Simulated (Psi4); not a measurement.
**InH3Br− ([InBrH3]-) at MP2/def2-TZVP (core potential)**

Aim: the vertical ionisation energy of InH3Br− ([InBrH3]-) at MP2/def2-TZVP (core potential), from 2 runs. 

The calculation is run with Psi4 1.11.

2 further runs of the same task are left out: 2 set aside as unsound or not needed.

## Step 1: The structure to begin with

InH3Br− has 5 atoms, charge -1, and is taken as a singlet. As SMILES, `[H][In-]([H])([H])[Br]`. Geometry: a GFN2-xTB relaxation, a rough one for these elements and not checked as a minimum.

Bond lengths: In1–Br2 2.478 Å, In1–H3 1.694 Å, In1–H4 1.696 Å, In1–H5 1.692 Å. Angles: Br2–In1–H3 106.2°, Br2–In1–H4 106.3°, Br2–In1–H5 106.4°, H3–In1–H4 112.6°, H3–In1–H5 112.0°, H4–In1–H5 112.8°.

## Step 2: The energy at MP2/def2-TZVP (core potential)

Contents of calc.inp:

```
memory 1.6 GB

molecule {
  -1 1
  In    -0.003440     0.003110    -0.210310
  Br     0.011530    -0.020870     2.267730
  H      1.620190     0.006360    -0.694100
  H     -0.822210     1.416160    -0.666940
  H     -0.806080    -1.404750    -0.696370
  units angstrom
  symmetry c1
}

set basis def2-TZVP
set puream true
set e_convergence 1e-09
set d_convergence 1e-08
set scf_type pk
set num_frozen_docc 13
set mp2_type conv

energy('mp2')
```

Launch:

```console
$ psi4 calc.inp calc.out -n 1
```

calc.out:

```text
[...]
    !!!  WARNING: ECP capability is in beta. Please check occupations closely.  !!!
[...]
  Running in c1 symmetry.
[...]
  Nuclear repulsion =  193.671024764462516
[...]
  Multiplicity = 1
[...]
  Nalpha       = 30
  Nbeta        = 30
[...]
    Number of basis functions: 116
[...]
   @RHF iter   1: -2763.13412622278292   -2.70771e+00   1.11149e-02 DIIS/ADIIS
[...]
   @RHF iter  11: -2763.43870040949651   -7.27596e-12   3.47839e-09 DIIS
[...]
    Orbital Energies [Eh]
    ---------------------
    Doubly Occupied:
       1A   -489.800242     2A    -64.943714     3A    -58.298279
       4A    -58.297939     5A    -58.297939     6A     -9.617514
       7A     -7.227036     8A     -7.224730     9A     -7.224729
      10A     -5.172172    11A     -3.430654    12A     -3.426761
      13A     -3.426715    14A     -2.968064    15A     -2.966997
      16A     -2.966995    17A     -2.964419    18A     -2.964419
      19A     -0.841248    20A     -0.820946    21A     -0.820782
      22A     -0.811139    23A     -0.811046    24A     -0.770650
      25A     -0.392473    26A     -0.245172    27A     -0.244805
      28A     -0.238234    29A     -0.196708    30A     -0.196152
[...]
  @RHF Final Energy: -2763.43870040949651
   => Energetics <=
    Nuclear Repulsion Energy =            193.6710247644625156
    One-Electron Energy =               -4319.0021117711057741
    Two-Electron Energy =                1361.8923865971466967
    Total Energy =                      -2763.4387004094969598
[...]
 Multipole Moments:
 ------------------------------------------------------------------------------------
     Multipole            Electronic (a.u.)      Nuclear  (a.u.)        Total (a.u.)
 ------------------------------------------------------------------------------------
 L = 1.  Multiply by 2.5417464519 to convert [e a0] to [Debye]
 Dipole X            :         -0.3305074            0.3238981           -0.0066093
 Dipole Y            :          0.5030457           -0.5030211            0.0000246
 Dipole Z            :        -51.0396124           51.2500125            0.2104001
 Magnitude           :                                                    0.2105039
[...]
	SCS-MP2 Total Energy (a.u.)        : -2763.99008276579889
	SOS-MP2 Total Energy (a.u.)        : -2763.92896128251095
	SCSN-MP2 Total Energy (a.u.)       : -2763.76142184125592
[...]
	SOS-PI-MP2 Total Energy (a.u.)     : -2764.01067142801321
[...]
	MP2 Total Energy (a.u.)            : -2764.03061558687205
[...]
```

It took 8.7 s on 1 thread of Intel Xeon 6975P-C (Granite Rapids), shared host; peak memory 0.96 GiB.

## Step 3: Doublet neutral InH3Br

Contents of job.json:

```json
{
  "schema_name": "qcschema_input",
  "schema_version": 1,
  "molecule": {
    "schema_name": "qcschema_molecule",
    "schema_version": 2,
    "symbols": ["In", "Br", "H", "H", "H"],
    "geometry": [-0.00650066, 0.00587705, -0.3974283, 0.02178854, -0.03943858, 4.28538862, 3.06171537, 0.01201866, -1.3116589, -1.55375172, 2.67615455, -1.26033394, -1.52327043, -2.65459277, -1.31594858],
    "molecular_charge": 0,
    "molecular_multiplicity": 2,
    "fix_symmetry": "c1",
    "fix_com": true,
    "fix_orientation": true
  },
  "driver": "energy",
  "model": {
    "method": "mp2",
    "basis": "def2-TZVP"
  },
  "keywords": {
    "reference": "uhf",
    "puream": true,
    "e_convergence": 1e-09,
    "d_convergence": 1e-08,
    "scf_type": "pk",
    "num_frozen_docc": 13,
    "mp2_type": "conv",
    "maxiter": 200
  }
}
```

Launch:

```console
$ psi4 --qcschema job.json -n 1 --memory 1600MB
```

stdout:

```text
[...]
    !!!  WARNING: ECP capability is in beta. Please check occupations closely.  !!!
[...]
  Running in c1 symmetry.
[...]
  Nuclear repulsion =  193.671025069647783
[...]
  Multiplicity = 2
[...]
  Nalpha       = 30
  Nbeta        = 29
[...]
    Number of basis functions: 116
[...]
   @UHF iter   1: -2762.98415788965531   -2.57069e+00   1.09861e-02 ADIIS/DIIS
[...]
   @UHF iter  24: -2763.27846407323295   -1.04592e-11   5.15656e-09 DIIS
[...]
   @S^2 Observed:                7.750204742E-01
[...]
    Orbital Energies [Eh]
    ---------------------
    Alpha Occupied:
       1A   -489.990204     2A    -65.132843     3A    -58.488003
       4A    -58.487147     5A    -58.486778     6A     -9.806515
       7A     -7.416702     8A     -7.414162     9A     -7.412266
      10A     -5.415475    11A     -3.679169    12A     -3.668632
      13A     -3.665791    14A     -3.157412    15A     -3.156838
      16A     -3.155082    17A     -3.152472    18A     -3.152294
      19A     -1.083441    20A     -1.068239    21A     -1.061163
      22A     -1.052614    23A     -1.050266    24A     -0.967806
      25A     -0.699641    26A     -0.532860    27A     -0.446984
      28A     -0.432037    29A     -0.407535    30A     -0.391413
    Alpha Virtual:
[...]
  @UHF Final Energy: -2763.27846407323295
   => Energetics <=
    Nuclear Repulsion Energy =            193.6710250696477829
    One-Electron Energy =               -4306.6294386879199010
    Two-Electron Energy =                1349.6799495450391078
    Total Energy =                      -2763.2784640732329535
  UHF NO Occupations:
  HONO-2 :   28  A 1.9981176
  HONO-1 :   29  A 1.9907451
[...]
 Multipole Moments:
 ------------------------------------------------------------------------------------
     Multipole            Electronic (a.u.)      Nuclear  (a.u.)        Total (a.u.)
 ------------------------------------------------------------------------------------
 L = 1.  Multiply by 2.5417464519 to convert [e a0] to [Debye]
 Dipole X            :          0.3210121            0.6107783            0.9317903
 Dipole Y            :          1.2248940           -1.2233518            0.0015422
 Dipole Z            :       -139.0740583          137.7546660           -1.3193923
 Magnitude           :                                                    1.6152498
[...]
	SCS-MP2 Total Energy (a.u.)        : -2763.80941046555881
	SOS-MP2 Total Energy (a.u.)        : -2763.74878290187598
	SCSN-MP2 Total Energy (a.u.)       : -2763.59857760947989
[...]
	SOS-PI-MP2 Total Energy (a.u.)     : -2763.82716937331634
[...]
	MP2 Total Energy (a.u.)            : -2763.85227912148457
[...]
```

The result, in JSON:

```text
{
 "driver": "energy",
 "model": {
  "method": "mp2",
  "basis": "def2-TZVP"
 },
 "success": true,
 "return_result": -2763.8522791214846,
 "properties": {
  "calcinfo_nbasis": 116,
  "calcinfo_nmo": 116,
  "calcinfo_nalpha": 30,
  "calcinfo_nbeta": 29,
  "calcinfo_natom": 5,
  "nuclear_repulsion_energy": 193.67102506964778,
  "return_energy": -2763.8522791214846,
  "scf_one_electron_energy": -4306.62943868792,
  "scf_two_electron_energy": 1349.679949545039,
  "scf_dipole_moment": [0.9317903308120807, 0.0015421515044038436, -1.3193923454856247],
  "scf_total_energy": -2763.278464073233,
  "scf_iterations": 24,
  "mp2_same_spin_correlation_energy": -0.18188269104936655,
  "mp2_opposite_spin_correlation_energy": -0.3919323572023457,
  "mp2_singles_energy": 0.0,
  "mp2_doubles_energy": -0.5738150482517123,
  "mp2_correlation_energy": -0.5738150482516176,
  "mp2_total_energy": -2763.8522791214846
 }
}
```

It took 13 s on 1 thread of Intel Xeon 6975P-C (Granite Rapids), shared host; peak memory 0.96 GiB.

## Step 4: Results

Level: MP2/def2-TZVP (core potential), 13 core orbitals frozen.

| quantity | value |
| --- | --- |
| singlet InH3Br−: total energy | -2764.03062 Eh |
| singlet InH3Br−: HOMO energy (Hartree–Fock orbitals) | -5.34 eV |
| singlet InH3Br−: LUMO energy (Hartree–Fock orbitals) | 5.79 eV |
| singlet InH3Br−: HOMO–LUMO gap (to an unbound level, set by the basis) | 11.13 eV |
| singlet InH3Br−: correlation energy (13 core orbitals frozen) | -591.9 mEh |
| doublet neutral InH3Br: total energy | -2763.85228 Eh |
| doublet neutral InH3Br: HOMO energy (Hartree–Fock orbitals) (highest over α and β) | -10.24 eV |
| doublet neutral InH3Br: LUMO energy (Hartree–Fock orbitals) (lowest over α and β) | -3.31 eV |
| doublet neutral InH3Br: correlation energy (13 core orbitals frozen) | -573.8 mEh |
| doublet neutral InH3Br: ⟨S²⟩ of the reference determinant | 0.775 |
| vertical detachment energy (to the doublet neutral) | 4.853 eV |

Removing an electron at fixed nuclei costs 4.85 eV (468 kJ/mol).
